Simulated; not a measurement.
**GaAs+ (quartet): inputs that go wrong at distance Ga1–As2 = 2.704 Å**

2 inputs are run for GaAs+ (quartet) as typed; the log has to tell whether the result can be used and what must change.

Program: an electronic-structure code, Gaussian basis. Level of theory: the settings change from run to run. These are calculated values, not measurements.

18 further runs of the same task are left out: 1 for a known fault of the program, 15 that didn't finish, 2 set aside as unsound or not needed. Runs told in other sessions of the task aren't counted.

## (1) The geometry

The geometry derives from a PBE0/def2-TZVP stationary point (not a proven minimum). One bond is set to the value named and the two fragments are kept rigid. No spin-orbit coupling is included. The filled d shell of Ga, As may be among the frozen orbitals whatever the setting's name suggests.

2 atoms, charge 1, spin multiplicity 4.

Atoms are counted from 1 here; the program's logs count them from 0.

Bond lengths: Ga1–As2 2.704 Å.

## (2) Input 1

Contents of in.yaml:

```yaml
crystal:
  periodic: [false, false, false]
  atoms:
    - {symbol: Ga, position_ang: [0.000000, 0.000000, 0.000000]}
    - {symbol: As, position_ang: [0.000000, 0.000000, 2.703500]}
basis:
  gaussian: {orbitals: STO-3G, fitting: {mean_field: def2-universal-jkfit}}
total_charge: 1
magnetization: {spin_polarized: false, initial_magnetization: 3}
hamiltonian: {xc: pbe}
correlation: {active_space: {window: {electrons: 5, orbitals: 5}}}
```

Launch:

```
$ dft run in.yaml --threads 1 --pin off --events-out ev --progress --plain --max-ram 2393MiB
```

The log of the run:

```text
Error: invalid value for `correlation.active_space`: it starts from restricted Hartree–Fock orbitals; set hamiltonian.xc: hf without magnetization.spin_polarized
```

Run time: 0.03 s. Hardware: 1 thread of Arm Neoverse V1, shared host.

What is wrong: The run was refused. An active space is asked on a functional's orbitals. To mend it, start from Hartree-Fock.

## (3) Input 2

Contents of in.yaml:

```yaml
crystal:
  periodic: [false, false, false]
  atoms:
    - {symbol: Ga, position_ang: [0.000000, 0.000000, 0.000000]}
    - {symbol: As, position_ang: [0.000000, 0.000000, 2.703500]}
basis:
  gaussian: {orbitals: cc-pVDZ}
total_charge: 1
magnetization: {spin_polarized: false, initial_magnetization: 3}
correlation: {method: sc_nevpt2, electrons: outside_noble_gas}
output: {forces: true}
```

The command is unchanged.

The log of the run:

```text
Error: this correlation method needs an active space: name one as the reference
```

It took 0.03 s on 1 thread of Arm Neoverse V1, shared host.

Diagnosis: The run was refused. This method needs an active space and has none. Cure: add an active_space block.

## (4) Summary

| input | level | ended | cause | time |
| --- | --- | --- | --- | --- |
| 1 | CASSCF(5,5)/STO-3G | refused | an active space is asked on a functional's orbitals | 0.03 s |
| 2 | 'sc_nevpt2'/cc-pVDZ | refused | this method needs an active space and has none | 0.03 s |

2 refused.
